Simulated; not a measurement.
A first try at the energy of protonation at one site of H₃PSe, SMILES P[SeH], using the program's Python interface.

`run_pa.py`:
```python
import logging
import sys

import dft as az
import numpy as np

logging.basicConfig(stream=sys.stdout, format="%(levelname)s %(message)s")
logger = logging.getLogger("run")
logger.setLevel(logging.INFO)


def main() -> None:
    geometry_ang = [
        ("P", [-0.6849, -0.3704, 0.5329]),
        ("Se", [1.2834, 0.6456, 0.0727]),
        ("H", [-0.1878, -1.6328, 0.7582]),
        ("H", [-0.9434, -0.5916, -0.88]),
        ("H", [0.5826, 1.8756, -0.5252]),
    ]
    system = az.Crystal.molecule()
    for symbol, xyz in geometry_ang:
        system = system.atom(symbol, xyz)

    calc = (
        system.calculation()
        .basis(gaussian="def2-SVP")
        .functional("pbe0", dispersion="d4")
        .stress()
    )
    symbols = [site.symbol for site in system.cartesian_sites]
    start = np.array([site.position_ang for site in system.cartesian_sites], dtype=float)
    data = calc.relax(force_tolerance=0.01, max_steps=30).run().report
    end = np.array(data["positions_ang"])

    away = sum((end[0] - end[j]) / np.linalg.norm(end[0] - end[j]) for j in [1, 2, 3]) + np.array([0.15, 0.1, -0.2])
    proton = end[0] + 1.4 * away / np.linalg.norm(away)
    acid = az.Crystal.molecule()
    for symbol, place in zip(symbols, end):
        acid = acid.atom(symbol, place.tolist())
    acid = acid.atom("H", proton.tolist())
    protonated = (
        acid.calculation()
        .basis(gaussian="def2-SVP")
        .functional("pbe0", dispersion="d4")
        .stress()
        .charge(1)
        .relax(force_tolerance=0.01, max_steps=80)
    )
    after = protonated.run().report
    xyz = np.array(after["positions_ang"])
    reach = np.linalg.norm(xyz[:-1] - xyz[-1], axis=1)
    logger.info(f"base {data['free_energy_ev']:.5f} eV, protonated {after['free_energy_ev']:.5f} eV")
    logger.info(f"the proton ends {reach.min():.3f} A from {symbols[reach.argmin()]}{reach.argmin()}")
    logger.info(f"electronic proton affinity {23.060548 * (data['free_energy_ev'] - after['free_energy_ev']):.1f} kcal/mol")


if __name__ == "__main__":
    main()
```

Running `python run_pa.py` prints:
```text
Traceback (most recent call last):
  File "run_pa.py", line 58, in <module>
    main()
    ~~~~^^
  File "run_pa.py", line 32, in main
    data = calc.relax(force_tolerance=0.01, max_steps=30).run().report
           ~~~~~~~~~~~~~~~~~~~~~~~~~~~~~~~~~~~~~~~~~~~~~~~~~~^^
  ...
dft.RefusalError: invalid value for `basis.gaussian`: such a run doesn't read output.stress; remove what it names
```
(Library frames cut from the traceback.)

Find the fault and give the corrected script.

The fault: a molecule has no stress. The correction:

```diff
--- before
+++ after
@@ -27,3 +27,2 @@
         .functional("pbe0", dispersion="d4")
-        .stress()
     )
@@ -31,3 +30,3 @@
     start = np.array([site.position_ang for site in system.cartesian_sites], dtype=float)
-    data = calc.relax(force_tolerance=0.01, max_steps=30).run().report
+    data = calc.relax(force_tolerance=0.01).run().report
     end = np.array(data["positions_ang"])
@@ -44,3 +43,2 @@
         .functional("pbe0", dispersion="d4")
-        .stress()
         .charge(1)
```

After the fix:

```console
$ python run_pa.py
INFO base -74665.19237 eV, protonated -74673.65946 eV
INFO the proton ends 1.414 A from P0
INFO electronic proton affinity 195.3 kcal/mol
```

Total energies depend on the basis set; only differences at equal settings carry meaning. The proton is put on one chosen atom, which needn't be the most basic site, so the molecule's proton affinity can be higher; the ends are stationary points, not checked by frequencies, and zero-point and thermal terms count only where printed. Hardware and time: 41 s on 1 thread of Arm Neoverse V2 (shared host), peak memory 0.21 GiB.
